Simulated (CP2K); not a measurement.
# quartet C2HCl2Si at UPBE/DZVP-MOLOPT-SR-GTH (core potential)

Aim: a single-point energy of quartet C2HCl2Si. 

The results are computed with CP2K 2026.2.

## (1) The structure to begin with

C2HCl2Si has 6 atoms, charge 0, and is taken as a quartet. SMILES of the parent species: `C#C[Si](Cl)Cl`. The shape is that of a PBE0-D4/def2-TZVP optimisation. That shape belongs to the parent species and isn't relaxed for this state.

Bond lengths: C1–C2 1.208 Å, C2–Si3 1.804 Å, Si3–Cl4 2.043 Å, Si3–Cl5 2.043 Å, C1–H6 1.066 Å. Angles: C1–C2–Si3 172.9°, C2–Si3–Cl4 109.7°, C2–Si3–Cl5 109.7°, Cl4–Si3–Cl5 110.2°, C2–C1–H6 179.0°.

## (2) The energy at UPBE/DZVP-MOLOPT-SR-GTH (core potential)

Contents of qs.inp:

```
&GLOBAL
  PROJECT_NAME qs
  RUN_TYPE ENERGY
  PRINT_LEVEL MEDIUM
&END

&FORCE_EVAL
  METHOD QS
  &DFT
    BASIS_SET_FILE_NAME BASIS_MOLOPT
    POTENTIAL_FILE_NAME GTH_POTENTIALS
    MULTIPLICITY 4
    UKS T
    # Quickstep
    &QS
      METHOD GPW
      EPS_DEFAULT 1.0E-10
    &END
    # real-space grids
    &MGRID
      CUTOFF 400
      REL_CUTOFF 50
      NGRIDS 4
    &END
    # no periodic images
    &POISSON
      PERIODIC NONE
      POISSON_SOLVER MULTIPOLE
    &END
    &SCF
      SCF_GUESS ATOMIC
      EPS_SCF 1.0E-06
      MAX_SCF 50
      &OT
        MINIMIZER DIIS
        PRECONDITIONER FULL_SINGLE_INVERSE
      &END
      &OUTER_SCF
        EPS_SCF 1.0E-06
        MAX_SCF 5
      &END
    &END
    # exchange and correlation
    &XC
      &XC_FUNCTIONAL PBE
      &END
    &END
    &PRINT
      &MOMENTS
        PERIODIC F
        REFERENCE COM
        MAX_MOMENT 1
      &END
      &MO_CUBES
        NLUMO 3
        NHOMO -1
        WRITE_CUBE F
      &END
      &HIRSHFELD OFF
      &END
    &END
  &END
  # structure
  &SUBSYS
    &CELL
      ABC 10.9 9.8 10.9
      PERIODIC NONE
    &END
    &COORD
      C      1.324500     0.483500     1.111500
      C      0.521500     0.095400     0.297200
      Si    -0.504400    -0.583800    -1.021800
      Cl    -1.914000    -1.830600    -0.226100
      Cl    -1.406000     0.937000    -2.046300
      H      2.020400     0.834500     1.839400
    &END
    &TOPOLOGY
      &CENTER_COORDINATES
      &END
    &END
    &KIND C
      BASIS_SET DZVP-MOLOPT-SR-GTH-q4
      POTENTIAL GTH-PBE-q4
    &END
    &KIND Si
      BASIS_SET DZVP-MOLOPT-SR-GTH-q4
      POTENTIAL GTH-PBE-q4
    &END
    &KIND Cl
      BASIS_SET DZVP-MOLOPT-SR-GTH-q7
      POTENTIAL GTH-PBE-q7
    &END
    &KIND H
      BASIS_SET DZVP-MOLOPT-SR-GTH-q1
      POTENTIAL GTH-PBE-q1
    &END
  &END
&END
```

Command:

```console
$ OMP_NUM_THREADS=1 cp2k.psmp qs.inp > qs.out
```

Standard output:

```text
CP2K| version string:                                       CP2K version 2026.2
[...]
 GLOBAL| Method name                                                        CP2K
[...]
 GLOBAL| Run type                                                         ENERGY
[...]
 DFT| Spin unrestricted (spin-polarized) Kohn-Sham calculation               UKS
 DFT| Multiplicity                                                             4
[...]
 DFT| Charge                                                                   0
[...]
 FUNCTIONAL| PBE:
 QS| Method:                                                                 GPW
[...]
 QS| Density cutoff [a.u.]:                                                200.0
[...]
 QS| Relative density cutoff [a.u.]:                                        25.0
[...]
                             - Atoms:                                          6
[...]
                             - Spherical basis functions:                     70
[...]
 Number of electrons:                                                         15
[...]
     1 OT DIIS     0.80E-01    2.1     0.08550867       -43.1863231818 -4.32E+01
[...]
    41 OT DIIS     0.80E-01    2.4     0.00000086       -45.6408169207 -8.66E-10
  *** SCF run converged in    41 steps ***
[...]
  Overlap energy of the core charge distribution:               0.00001365074783
  Self energy of the core charge distribution:               -105.76601783527269
  Core Hamiltonian energy:                                     26.68091849626564
  Hartree energy:                                              44.26345955764774
  Exchange-correlation energy:                                -10.81919079008683
  Total energy:                                               -45.64081692069832
[...]
                     Mulliken Population Analysis
 #  Atom  Element  Kind  Atomic population (alpha,beta) Net charge  Spin moment
       1     C        1         2.458950     1.452125     0.088924     1.006825
       2     C        1         2.377004     1.614975     0.008021     0.762028
       3     Si       2         2.463410     1.519631     0.016959     0.943779
       4     Cl       3         3.611565     3.467293    -0.078858     0.144272
       5     Cl       3         3.611337     3.466552    -0.077889     0.144786
       6     H        4         0.477734     0.479424     0.042843    -0.001690
 # Total charge and spin       15.000000    12.000000    -0.000000     3.000000
[...]
  Dipole moment [Debye]
    X=  0.1749664E+01 Y=  0.5343177E+00 Z=  0.1282521E+01  Total=      2.2342072
[...]
 HOMO - LUMO gap [eV] :    1.262154
 ENERGY| Total FORCE_EVAL ( QS ) energy [hartree]            -45.640816920698320
[...]
```

Wall time 3.6 min (1 thread of Arm Neoverse V2, shared host); peak memory 1.1 GiB.

## (3) Summary of results

At UPBE/DZVP-MOLOPT-SR-GTH (core potential):

| quantity | value |
| --- | --- |
| total energy | -45.64082 Eh |
| dipole moment | 2.23 D |
| HOMO energy (highest over α and β) | -2.80 eV |
| ⟨S²⟩ | 3.758 |
